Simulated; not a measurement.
# AsS2: which structure is lowest, part 3 of 4

2 trial structures of AsS2 are relaxed, then compared.

DFT PBE, scalar-relativistic, plane waves, PAW. The steps go on from the part before.

## (9) Coarse relaxation (candidate B)

input.yaml

```yaml
crystal:
  lattice:
    - [-1.7425776214, 1.7425776214, 5.6698625907]
    - [1.7425776214, -1.7425776214, 5.6698625907]
    - [1.7425776214, 1.7425776214, -5.6698625907]
  atoms:
    - { symbol: As, position: [0.0, 0.0, 0.0] }
    - { symbol: S, position: [0.34, 0.34, 0.0] }
    - { symbol: S, position: [0.66, 0.66, 0.0] }
basis:
  ecutwfc: 420
kpoints:
  mp_grid: { grid: [8, 8, 8] }
hamiltonian:
  xc: pbe
scf:
  occupations: { method: gaussian, width: 0.1 }
  lower_state_search: "off"
output:
  forces: true
  stress: true
  eigenvalues: true
relax:
  adjacent_minimum: "off"
  f_tol: 0.04
  max_steps: 70
  cell: { stress_tol: 0.4 }
```

Command:

```console
$ dft run input.yaml --threads 1 --pin off --max-ram 2560MiB --backend cpu --events-out ev --progress --plain --runs-dir out
```

What it wrote:

```text
Warning: RAYON_NUM_THREADS=1 ignored (pool sized by the plan → 1); use --threads N
basis.fft_grid_basis auto: the FFT boxes are laid along the combinations [[1, 0, 1], [0, 1, 1], [0, 0, 1]] of the cell's own vectors, 3.485, 3.485 and 6.182 Å long. The dense box has 24×24×45 points. Along the cell's own vectors, as sized, it would have 45×45×45, 3.52 times as many. Of the 16 symmetry operations that the crystal satisfies within crystal.symmetry.tolerance (time reversal apart; of a slab, those that keep its plane) the dense box along the cell's own vectors carries 16, and the one as laid loses 12 of those. basis.fft_grid_basis: typed keeps the cell's own vectors: state it where this run's energies or levels are differenced outside the engine with another run's, or held beside a run that keeps those vectors.
Engine: dft, x86_64-unknown-linux-gnu
Pseudopotentials: kind: paw
Pseudopotential: As, paw, valence charge 15, recommended cutoff 420 eV (normal), As.paw
Pseudopotential: S, paw, valence charge 6, recommended cutoff 420 eV (normal), S.paw
Functional definition: PBE
  parameter kappa = 0.804
  parameter beta = 0.06672455060314922
  exchange = pbe_x(kappa = kappa, mu = beta*pi^2/3)
  correlation = pbe_c(beta = beta)
Crystal: 3 atoms, lattice volume = 68.868 Å³
Basis set: ecut = 420 eV, 1339 PW (Γ), FFT grids on a1+a3, a2+a3, a3, exchange–correlation on 48×48×90 points (8 copies of the dense FFT grid, shifted against one another)
Bands: 18, of which v1, the nominal top of the filled ones, is band 14 counted from 1 (13 counted from 0)
Symmetry: 16 space group operations
Space group: I4/mmm (ITA 139), of the structure as read, at distance tolerance 4.1e-5 Å
k-points: 59 of 512
Non-local potential: As, projectors of the file, l = 0: 2, l = 1: 2, l = 2: 3, l = 3: 1
Non-local potential: S, projectors of the file, l = 0: 2, l = 1: 2, l = 2: 2
PAW form: soft (Blöchl's): semilocal exchange-correlation on the pseudo side does not see the compensation charge
PAW one-centre angular grid: As, 590 points (default); XC on 64 Gauss nodes
PAW one-centre angular grid: S, 110 points (default); XC on 64 Gauss nodes
Initial density: superposition of atomic densities (neutral atoms: chi_scale 0, normalization atom), corrected by the library's trained network
Initial wavefunctions: pseudopotential atomic-orbital guess
Functional: x = pbe(κ = 0.804, μ = 0.2195149727645171), c = pbe(β = 0.06672455060314922)
SCF iter   1: F=—  HF=-6657.381869 eV  |F-HF|=—  |Δ(HF+E_count)|=         —  Δρ=2.19e-3  dr2=4.29e-3  ethr=1.77e-3  ⟨swp⟩=5.1  Hψ=4900  notcnv=0
preconditioner: auto → Kerker (q_TF=auto, 2.334 Å⁻¹)  [metal: Δε(μ)=0.027 eV  Ē_g=8.186 eV  σ=0.100 eV  W_gap=0.15  n_scr=12 (ndim 8)  ℏωp=18.4 eV  f_vac=0.000  D(μ)=2.99/eV (n_scr^D=32)]
SCF iter   2: F=—  HF=-6657.380963 eV  |F-HF|=—  |Δ(HF+E_count)|=   9.07e-4  Δρ=1.04e-3  dr2=7.86e-4  ethr=1.59e-5  ⟨swp⟩=1.8  Hψ=1694  notcnv=0
SCF iter   3: F=—  HF=-6657.381025 eV  |F-HF|=—  |Δ(HF+E_count)|=   6.18e-5  Δρ=2.33e-4  dr2=6.48e-5  ethr=2.91e-6  ⟨swp⟩=2.4  Hψ=1444  notcnv=0
SCF iter   4: F=—  HF=-6657.381130 eV  |F-HF|=—  |Δ(HF+E_count)|=   1.05e-4  Δρ=1.05e-4  dr2=1.77e-5  ethr=2.40e-7  ⟨swp⟩=2.3  Hψ=1493  notcnv=0
SCF iter   5: F=—  HF=-6657.381130 eV  |F-HF|=—  |Δ(HF+E_count)|=   7.06e-7  Δρ=3.91e-5  dr2=2.02e-6  ethr=6.56e-8  ⟨swp⟩=2.0  Hψ=1799  notcnv=0
SCF iter   6: F=-6657.381130 eV  HF=-6657.381130 eV  |F-HF|=6.33e-8  |Δ(HF+E_count)|=   1.13e-7  Δρ=9.36e-6  dr2=4.96e-8  ethr=3.70e-10  ⟨swp⟩=3.0  Hψ=4088  notcnv=0
SCF 1 converged in 6 iterations: F = -6657.381130 eV  dr2 = 4.96e-8
relax step   1: F+E_penalty+E_count = -6657.38113041 eV  Δ(F+E_penalty+E_count) = +0.000e0 eV  max|allowed force component| = 1.293e0 eV/Å  Δτ_max = 0.0000 Å  P = -12.480 GPa  Ω = 68.868 Å³  (6 SCF iters, dr2 threshold 1.00e-7 eV, accepted)
Crystal: 3 atoms, lattice volume = 61.633 Å³
Basis set: ecut = 420 eV, 1191 PW (Γ), FFT grids on a1+a3, a2+a3, a3, exchange–correlation on 48×48×90 points (8 copies of the dense FFT grid, shifted against one another)
Initial density: handed on by an earlier stage of this run
Initial wavefunctions: those handed on with the density
iter 1 solved again at ethr=3.11e-5 eV; its pass at ethr=3.10e-3 eV (dr2=8.41e-3 eV) is discarded
SCF iter   1: F=—  HF=-6658.183976 eV  |F-HF|=—  |Δ(HF+E_count)|=         —  Δρ=4.09e-3  dr2=8.42e-3  ethr=3.11e-5  ⟨swp⟩=1.1  Hψ=6385  notcnv=0
preconditioner: auto → Kerker (q_TF=auto, 2.378 Å⁻¹)  [metal: Δε(μ)=0.087 eV  Ē_g=8.801 eV  σ=0.100 eV  W_gap=0.41  n_scr=12 (ndim 8)  ℏωp=19.5 eV  f_vac=0.000  D(μ)=2.33/eV (n_scr^D=20)]
SCF iter   2: F=—  HF=-6658.183718 eV  |F-HF|=—  |Δ(HF+E_count)|=   2.58e-4  Δρ=2.54e-3  dr2=3.44e-3  ethr=3.11e-5  ⟨swp⟩=1.0  Hψ=1062  notcnv=0
SCF iter   3: F=—  HF=-6658.183922 eV  |F-HF|=—  |Δ(HF+E_count)|=   2.04e-4  Δρ=4.00e-4  dr2=1.49e-4  ethr=1.28e-5  ⟨swp⟩=2.4  Hψ=1520  notcnv=0
SCF iter   4: F=—  HF=-6658.183830 eV  |F-HF|=—  |Δ(HF+E_count)|=   9.19e-5  Δρ=2.19e-4  dr2=4.27e-5  ethr=5.53e-7  ⟨swp⟩=2.3  Hψ=1657  notcnv=0
SCF iter   5: F=—  HF=-6658.183841 eV  |F-HF|=—  |Δ(HF+E_count)|=   1.17e-5  Δρ=5.24e-5  dr2=3.14e-6  ethr=1.58e-7  ⟨swp⟩=2.1  Hψ=1419  notcnv=0
SCF iter   6: F=-6658.183842 eV  HF=-6658.183842 eV  |F-HF|=2.59e-8  |Δ(HF+E_count)|=   6.95e-7  Δρ=1.30e-5  dr2=1.83e-7  ethr=1.11e-9  ⟨swp⟩=3.0  Hψ=3995  notcnv=0
SCF 2 converged in 6 iterations: F = -6658.183842 eV  dr2 = 1.83e-7
relax step   2: F+E_penalty+E_count = -6658.18384208 eV  Δ(F+E_penalty+E_count) = -8.027e-1 eV  max|allowed force component| = 9.105e-1 eV/Å  Δτ_max = 0.1281 Å  P = -8.341 GPa  Ω = 61.633 Å³  energy of the carried Pulay correction = +3.770e-4 eV  (6 SCF iters, dr2 threshold 3.00e-7 eV, accepted)
Crystal: 3 atoms, lattice volume = 54.923 Å³
Basis set: ecut = 420 eV, 1069 PW (Γ), FFT grids on a1+a3, a2+a3, a3, exchange–correlation on 48×48×90 points (8 copies of the dense FFT grid, shifted against one another)
iter 1 solved again at ethr=1.02e-4 eV; its pass at ethr=3.10e-3 eV (dr2=2.77e-2 eV) is discarded
SCF iter   1: F=—  HF=-6658.469756 eV  |F-HF|=—  |Δ(HF+E_count)|=         —  Δρ=6.85e-3  dr2=2.76e-2  ethr=1.02e-4  ⟨swp⟩=1.0  Hψ=6368  notcnv=0
preconditioner: auto → Kerker (q_TF=auto, 2.424 Å⁻¹)  [metal: Δε(μ)=0.049 eV  Ē_g=9.613 eV  σ=0.100 eV  W_gap=0.27  n_scr=10 (ndim 8)  ℏωp=20.7 eV  f_vac=0.000  D(μ)=2.50/eV (n_scr^D=24)]
SCF iter   2: F=—  HF=-6658.466391 eV  |F-HF|=—  |Δ(HF+E_count)|=   3.36e-3  Δρ=4.01e-3  dr2=1.13e-2  ethr=1.02e-4  ⟨swp⟩=1.0  Hψ=1062  notcnv=0
SCF iter   3: F=—  HF=-6658.464850 eV  |F-HF|=—  |Δ(HF+E_count)|=   1.54e-3  Δρ=8.86e-4  dr2=1.10e-3  ethr=4.19e-5  ⟨swp⟩=2.0  Hψ=1860  notcnv=0
SCF iter   4: F=—  HF=-6658.464517 eV  |F-HF|=—  |Δ(HF+E_count)|=   3.33e-4  Δρ=4.63e-4  dr2=2.09e-4  ethr=4.08e-6  ⟨swp⟩=2.4  Hψ=1715  notcnv=0
SCF iter   5: F=—  HF=-6658.464513 eV  |F-HF|=—  |Δ(HF+E_count)|=   3.47e-6  Δρ=9.59e-5  dr2=8.66e-6  ethr=7.74e-7  ⟨swp⟩=2.1  Hψ=1370  notcnv=0
SCF iter   6: F=—  HF=-6658.464515 eV  |F-HF|=—  |Δ(HF+E_count)|=   1.87e-6  Δρ=2.47e-5  dr2=4.82e-7  ethr=3.21e-8  ⟨swp⟩=2.0  Hψ=1426  notcnv=0
SCF iter   7: F=-6658.464515 eV  HF=-6658.464515 eV  |F-HF|=2.05e-9  |Δ(HF+E_count)|=   8.12e-8  Δρ=4.50e-6  dr2=7.62e-9  ethr=1.11e-9  ⟨swp⟩=5.1  Hψ=4641  notcnv=0
SCF 3 converged in 7 iterations: F = -6658.464515 eV  dr2 = 7.62e-9
relax step   3: F+E_penalty+E_count = -6658.46451533 eV  Δ(F+E_penalty+E_count) = -2.807e-1 eV  max|allowed force component| = 2.650e-1 eV/Å  Δτ_max = 0.1700 Å  P = +2.980 GPa  Ω = 54.923 Å³  energy of the carried Pulay correction = +7.662e-4 eV  (7 SCF iters, dr2 threshold 3.00e-7 eV, accepted)
Crystal: 3 atoms, lattice volume = 55.083 Å³
iter 1 solved again at ethr=4.87e-5 eV; its pass at ethr=3.10e-3 eV (dr2=1.32e-2 eV) is discarded
SCF iter   1: F=—  HF=-6658.518018 eV  |F-HF|=—  |Δ(HF+E_count)|=         —  Δρ=4.36e-3  dr2=1.30e-2  ethr=4.87e-5  ⟨swp⟩=2.1  Hψ=6902  notcnv=0
preconditioner: auto → Kerker (q_TF=auto, 2.423 Å⁻¹)  [metal: Δε(μ)=0.046 eV  Ē_g=9.488 eV  σ=0.100 eV  W_gap=0.26  n_scr=10 (ndim 8)  ℏωp=20.6 eV  f_vac=0.000  D(μ)=1.50/eV (n_scr^D=10)]
SCF iter   2: F=—  HF=-6658.516516 eV  |F-HF|=—  |Δ(HF+E_count)|=   1.50e-3  Δρ=2.48e-3  dr2=4.98e-3  ethr=4.80e-5  ⟨swp⟩=1.0  Hψ=1062  notcnv=0
SCF iter   3: F=—  HF=-6658.515747 eV  |F-HF|=—  |Δ(HF+E_count)|=   7.69e-4  Δρ=4.37e-4  dr2=2.13e-4  ethr=1.85e-5  ⟨swp⟩=2.6  Hψ=1518  notcnv=0
SCF iter   4: F=—  HF=-6658.515657 eV  |F-HF|=—  |Δ(HF+E_count)|=   9.03e-5  Δρ=2.32e-4  dr2=4.74e-5  ethr=7.90e-7  ⟨swp⟩=2.0  Hψ=1528  notcnv=0
SCF iter   5: F=—  HF=-6658.515647 eV  |F-HF|=—  |Δ(HF+E_count)|=   9.70e-6  Δρ=4.91e-5  dr2=2.25e-6  ethr=1.76e-7  ⟨swp⟩=2.4  Hψ=1825  notcnv=0
SCF iter   6: F=-6658.515648 eV  HF=-6658.515648 eV  |F-HF|=3.91e-8  |Δ(HF+E_count)|=   4.64e-7  Δρ=1.61e-5  dr2=1.81e-7  ethr=1.11e-9  ⟨swp⟩=5.6  Hψ=4917  notcnv=0
SCF 4 converged in 6 iterations: F = -6658.515648 eV  dr2 = 1.81e-7
relax step   4: F+E_penalty+E_count = -6658.51564796 eV  Δ(F+E_penalty+E_count) = -5.113e-2 eV  max|allowed force component| = 1.200e-1 eV/Å  Δτ_max = 0.0684 Å  P = -0.242 GPa  Ω = 55.083 Å³  energy of the carried Pulay correction = +7.564e-4 eV  (6 SCF iters, dr2 threshold 3.00e-7 eV, accepted)
Crystal: 3 atoms, lattice volume = 56.279 Å³
Basis set: ecut = 420 eV, 1105 PW (Γ), FFT grids on a1+a3, a2+a3, a3, exchange–correlation on 48×48×90 points (8 copies of the dense FFT grid, shifted against one another)
iter 1 solved again at ethr=1.66e-5 eV; its pass at ethr=3.10e-3 eV (dr2=4.48e-3 eV) is discarded
SCF iter   1: F=—  HF=-6658.520768 eV  |F-HF|=—  |Δ(HF+E_count)|=         —  Δρ=3.26e-3  dr2=4.41e-3  ethr=1.66e-5  ⟨swp⟩=1.2  Hψ=6417  notcnv=0
preconditioner: auto → Kerker (q_TF=auto, 2.414 Å⁻¹)  [metal: Δε(μ)=0.044 eV  Ē_g=9.448 eV  σ=0.100 eV  W_gap=0.24  n_scr=10 (ndim 8)  ℏωp=20.4 eV  f_vac=0.000  D(μ)=1.75/eV (n_scr^D=10)]
SCF iter   2: F=—  HF=-6658.519977 eV  |F-HF|=—  |Δ(HF+E_count)|=   7.90e-4  Δρ=1.73e-3  dr2=1.37e-3  ethr=1.63e-5  ⟨swp⟩=1.0  Hψ=1062  notcnv=0
SCF iter   3: F=—  HF=-6658.519641 eV  |F-HF|=—  |Δ(HF+E_count)|=   3.36e-4  Δρ=1.82e-4  dr2=1.69e-5  ethr=5.09e-6  ⟨swp⟩=2.4  Hψ=1524  notcnv=0
SCF iter   4: F=—  HF=-6658.519646 eV  |F-HF|=—  |Δ(HF+E_count)|=   4.85e-6  Δρ=5.25e-5  dr2=1.96e-6  ethr=6.26e-8  ⟨swp⟩=2.0  Hψ=1856  notcnv=0
SCF iter   5: F=—  HF=-6658.519641 eV  |F-HF|=—  |Δ(HF+E_count)|=   4.35e-6  Δρ=2.49e-5  dr2=3.63e-7  ethr=7.25e-9  ⟨swp⟩=2.0  Hψ=1809  notcnv=0
SCF iter   6: F=-6658.519641 eV  HF=-6658.519641 eV  |F-HF|=4.88e-9  |Δ(HF+E_count)|=   1.67e-8  Δρ=8.11e-6  dr2=4.23e-8  ethr=1.11e-9  ⟨swp⟩=5.1  Hψ=4946  notcnv=0
SCF 5 converged in 6 iterations: F = -6658.519641 eV  dr2 = 4.23e-8
relax step   5: F+E_penalty+E_count = -6658.51964144 eV  Δ(F+E_penalty+E_count) = -3.993e-3 eV  max|allowed force component| = 5.331e-2 eV/Å  Δτ_max = 0.0560 Å  P = -0.550 GPa  Ω = 56.279 Å³  energy of the carried Pulay correction = +6.842e-4 eV  (6 SCF iters, dr2 threshold 3.00e-7 eV, accepted)
Crystal: 3 atoms, lattice volume = 56.610 Å³
Basis set: ecut = 420 eV, 1121 PW (Γ), FFT grids on a1+a3, a2+a3, a3, exchange–correlation on 48×48×90 points (8 copies of the dense FFT grid, shifted against one another)
iter 1 solved again at ethr=1.82e-6 eV; its pass at ethr=3.10e-3 eV (dr2=4.91e-4 eV) is discarded
SCF iter   1: F=—  HF=-6658.521897 eV  |F-HF|=—  |Δ(HF+E_count)|=         —  Δρ=8.17e-4  dr2=4.92e-4  ethr=1.82e-6  ⟨swp⟩=2.2  Hψ=6783  notcnv=0
preconditioner: auto → Kerker (q_TF=auto, 2.412 Å⁻¹)  [metal: Δε(μ)=0.020 eV  Ē_g=9.458 eV  σ=0.100 eV  W_gap=0.11  n_scr=10 (ndim 8)  ℏωp=20.3 eV  f_vac=0.000  D(μ)=1.74/eV (n_scr^D=10)]
SCF iter   2: F=—  HF=-6658.521840 eV  |F-HF|=—  |Δ(HF+E_count)|=   5.71e-5  Δρ=4.66e-4  dr2=1.91e-4  ethr=1.82e-6  ⟨swp⟩=1.0  Hψ=1062  notcnv=0
SCF iter   3: F=—  HF=-6658.521832 eV  |F-HF|=—  |Δ(HF+E_count)|=   7.79e-6  Δρ=8.75e-5  dr2=1.03e-5  ethr=7.08e-7  ⟨swp⟩=2.0  Hψ=1333  notcnv=0
SCF iter   4: F=—  HF=-6658.521831 eV  |F-HF|=—  |Δ(HF+E_count)|=   1.66e-6  Δρ=3.67e-5  dr2=1.56e-6  ethr=3.82e-8  ⟨swp⟩=2.2  Hψ=1681  notcnv=0
iter 5 did not close the SCF: its close was put off for the readings that it lacked (scf_convergence_deferred on its scf_iter line)
SCF iter   5: F=-6658.521830 eV  HF=-6658.521830 eV  |F-HF|=2.92e-9  |Δ(HF+E_count)|=   6.61e-7  Δρ=1.55e-5  dr2=1.80e-7  ethr=5.77e-9  ⟨swp⟩=2.6  Hψ=1820  notcnv=0
SCF iter   6: F=-6658.521830 eV  HF=-6658.521830 eV  |F-HF|=1.42e-9  |Δ(HF+E_count)|=   5.74e-8  Δρ=3.69e-6  dr2=1.24e-8  ethr=6.67e-10  ⟨swp⟩=2.1  Hψ=3872  notcnv=0
SCF 6 converged in 6 iterations: F = -6658.521830 eV  dr2 = 1.24e-8
relax step   6: F+E_penalty+E_count = -6658.52183023 eV  Δ(F+E_penalty+E_count) = -2.189e-3 eV  max|allowed force component| = 1.088e-2 eV/Å  Δτ_max = 0.0240 Å  P = -0.117 GPa  Ω = 56.610 Å³  energy of the carried Pulay correction = +6.644e-4 eV  (6 SCF iters, dr2 threshold 3.00e-7 eV, accepted)
Basis set: ecut = 420 eV, 1121 PW (Γ), FFT grids on a1+a3, a2+a3, a3, exchange–correlation on 48×48×80 points (8 copies of the dense FFT grid, shifted against one another)
Initial wavefunctions: pseudopotential atomic-orbital guess (no wavefunctions were taken with the density)
iter 1 solved again at ethr=2.88e-7 eV; its pass at ethr=3.10e-3 eV (dr2=7.77e-5 eV) is discarded
SCF iter   1: F=—  HF=-6658.521088 eV  |F-HF|=—  |Δ(HF+E_count)|=         —  Δρ=7.79e-5  dr2=5.31e-7  ethr=2.88e-7  ⟨swp⟩=2.8  Hψ=7881  notcnv=0
preconditioner: auto → Kerker (q_TF=auto, 2.412 Å⁻¹)  [metal: Δε(μ)=0.083 eV  Ē_g=9.459 eV  σ=0.100 eV  W_gap=0.38  n_scr=10 (ndim 8)  ℏωp=20.3 eV  f_vac=0.000  D(μ)=1.75/eV (n_scr^D=10)]
SCF iter   2: F=—  HF=-6658.521114 eV  |F-HF|=—  |Δ(HF+E_count)|=   2.60e-5  Δρ=4.82e-5  dr2=3.93e-7  ethr=1.97e-9  ⟨swp⟩=2.0  Hψ=1832  notcnv=0
SCF iter   3: F=—  HF=-6658.521115 eV  |F-HF|=—  |Δ(HF+E_count)|=   4.35e-7  Δρ=1.97e-5  dr2=7.86e-8  ethr=1.45e-9  ⟨swp⟩=1.3  Hψ=1150  notcnv=0
SCF iter   4: F=—  HF=-6658.521115 eV  |F-HF|=—  |Δ(HF+E_count)|=   3.45e-8  Δρ=2.41e-6  dr2=2.35e-9  ethr=2.91e-10  ⟨swp⟩=2.8  Hψ=1984  notcnv=0
iter 5 did not close the SCF: its close was put off for the readings that it lacked (scf_convergence_deferred on its scf_iter line)
SCF iter   5: F=-6658.521115 eV  HF=-6658.521115 eV  |F-HF|=1.06e-10  |Δ(HF+E_count)|=  2.00e-11  Δρ=3.45e-7  dr2=1.75e-10  ethr=8.70e-12  ⟨swp⟩=3.0  Hψ=1768  notcnv=0
SCF iter   6: F=-6658.521115 eV  HF=-6658.521115 eV  |F-HF|=1.18e-11  |Δ(HF+E_count)|=  9.09e-12  Δρ=9.22e-8  dr2=1.36e-11  ethr=1.00e-12  ⟨swp⟩=2.0  Hψ=2916  notcnv=0
SCF 7 converged in 6 iterations: F = -6658.521115 eV  dr2 = 1.36e-11
relax step   7: F+E_penalty+E_count = -6658.52111491 eV  Δ(F+E_penalty+E_count) = +7.153e-4 eV  max|allowed force component| = 1.072e-2 eV/Å  Δτ_max = 0.0000 Å  P = -0.114 GPa  Ω = 56.610 Å³  stress off target by 1.18e-1 GPa  SCF on the basis re-selected at this cell (its energy is not comparable with the rows above)  (6 SCF iters)
basis re-selected at this cell: Δ(F+E_penalty+E_count) = +7.153e-4 eV, ΔP = +0.002 GPa vs the last step (what re-selecting the basis moved, of the pressure what is left beyond the Pulay correction that the steps carried, after the strain that the cell walked since its last selection, with what the two solves' SCF thresholds leave and, on support functions, any second-order correction that the steps lacked; it is no measure of the basis error at this ecutwfc). The dense FFT grid was sized anew with the basis: this SCF ran on 24×24×40 points, the steps before it on 24×24×45, so part of this shift can come from that change (see relax.cell in the input reference). This SCF's stress stands 1.18e-1 GPa from its target on what of the cell is left free (relax.cell.stress_tol is 4.00e-1 GPa) and its largest allowed force component is 1.07e-2 eV/Å (relax.f_tol is 4.00e-2 eV/Å): within both
SCF converged after 6 iterations
Free energy (F): -6658.521115 eV
Harris-Foulkes:  -6658.521115 eV  (|F-HF|=1.18e-11)
Internal energy: -6658.512385 eV  (E = F + TS)
E sigma→0 (E₀):  -6658.516750 eV
Entropy (-TS):   -0.008730 eV (-2.910 meV/atom)
Fermi energy:    8.638734 eV
--- Per-component energies (eV) ---
  E_band       = -240.635239
  E_kinetic    = 310.545721
  E_local      = -2167.654370  (includes V_loc(G=0)·N_el)
  E_nonlocal   = -612.758293
  E_hartree    = 1127.976644
  E_xc         = -271.303386
  E_vxc        = -251.232247  (∫ρ·V_xc dr)
  E_paw        = -3034.039177  (= ΣΔE_a)
  E_vpaw       = 224.510816  (= ΣTr[D̂ρ^β])
  E_aug_tail   = 0.000012  (compensation charges beyond the density's cutoff)
  E_ewald      = -2011.279536
  E_smearing   = -0.008730  (= −TS)
  E_closure    = 0.000000  (closes the sum)
  Σ components = -6658.521115   (vs F -6658.521115, Δ=0.00e0)
--- Forces (eV/Å), atoms counted from 1 ---
  atom   1  As    -0.00000000     0.00000000     0.00000000
  atom   2  S      0.00000000     0.00000000     0.01071581
  atom   3  S      0.00000000     0.00000000    -0.01071581
  max |Σ_I F_I| component: 2.08e-17 eV/Å
--- Stress (GPa, compression-positive) ---
       -0.118007       0.000000      -0.000000
        0.000000      -0.118007      -0.000000
        0.000000      -0.000000      -0.107023
  P = ⅓ Tr σ = -0.1143 GPa (-1.143 kbar)
--- Band table (eV; the first three rows and the last of 59) ---
  k-point 0: bands = ["-28.2184", "-28.2064", "-28.1570", "-28.1570", "-28.1484", "-7.2353", "-3.2505", "-0.2489", "4.2769", "5.5336", "5.5336", "7.3029", "7.5226", "7.5226", "11.8212", "12.9233", "12.9233", "13.0373"]
  k-point 1: bands = ["-28.2165", "-28.2071", "-28.1574", "-28.1573", "-28.1477", "-6.9008", "-3.0998", "-0.5368", "3.2968", "4.7717", "5.6253", "6.9449", "7.5272", "9.3218", "11.0178", "11.8060", "12.6509", "14.7685"]
  k-point 2: bands = ["-28.2119", "-28.2092", "-28.1582", "-28.1581", "-28.1459", "-5.9544", "-2.7674", "-1.3104", "3.3895", "3.4665", "4.7158", "5.8919", "6.8875", "9.8428", "10.6412", "11.6062", "12.5214", "16.1208"]
  k-point 58: bands = ["-28.2184", "-28.2063", "-28.1570", "-28.1570", "-28.1484", "-6.8139", "-4.5164", "0.4302", "5.1360", "5.1360", "6.6485", "7.0405", "8.5268", "8.5268", "9.4921", "12.2221", "12.2221", "12.4822"]
--- Relaxed structure (6 steps of the walk, 6 accepted, 1 SCFs on fresh bases) ---
  F+E_penalty+E_count = -6658.52111491 eV   max|allowed force component| = 1.072e-2 eV/Å   (the final SCF, on the basis selected at the relaxed cell)
  cell:  # Å, volume = 56.6100 Å³
    - [-1.6947496730359353, 1.6947496730359353, 4.92744901347025]
    - [1.6947496730359353, -1.6947496730359353, 4.92744901347025]
    - [1.6947496730359353, 1.6947496730359353, -4.92744901347025]
  atoms:
    - { symbol: As, position: [-4.0794015686192934e-19, -4.0794015686192953e-19, -3.7128451711252257e-34] }
    - { symbol: S, position: [0.3673129938174336, 0.3673129938174336, 1.4828882253892642e-34] }
    - { symbol: S, position: [0.6326870061825666, 0.6326870061825666, -1.0338736609362848e-35] }
```

Wall time 14 s (1 thread of Intel Xeon 6975P-C (Granite Rapids), shared host); peak memory 0.43 GiB.

The steps of the relaxation:

```csv
step,energy from step 1 (eV/cell),largest force component (eV/Å),pressure (GPa),volume (Å³)
1,0.0000,1.2933,-12.48,68.87
2,-0.8027,0.9105,-8.34,61.63
3,-1.0834,0.2650,2.98,54.92
4,-1.1345,0.1200,-0.24,55.08
5,-1.1385,0.0533,-0.55,56.28
6,-1.1407,0.0109,-0.12,56.61
7,-1.1400,0.0107,-0.11,56.61
```

Step 1 is the start. Step 7 repeats the geometry before it on a plane-wave basis chosen anew for that cell, so its energy need not be comparable with the rows above.

Lengths and angles in the start's conventional setting:

|  | before | after | change |
| --- | --- | --- | --- |
| a (Å) | 3.485 | 3.389 | -2.7 % |
| b (Å) | 3.485 | 3.389 | -2.7 % |
| c (Å) | 11.340 | 9.855 | -13.1 % |
| volume (Å³/atom) | 22.96 | 18.87 | -17.8 % |
| shortest distance (Å) | 3.060 | 2.615 | -14.5 % |
| space group (0.01 Å) | I4/mmm | I4/mmm | same |

Forces and stress were held to the start's 16 operations: a distortion of lower symmetry was not tested.

[end of part 3 of 4]
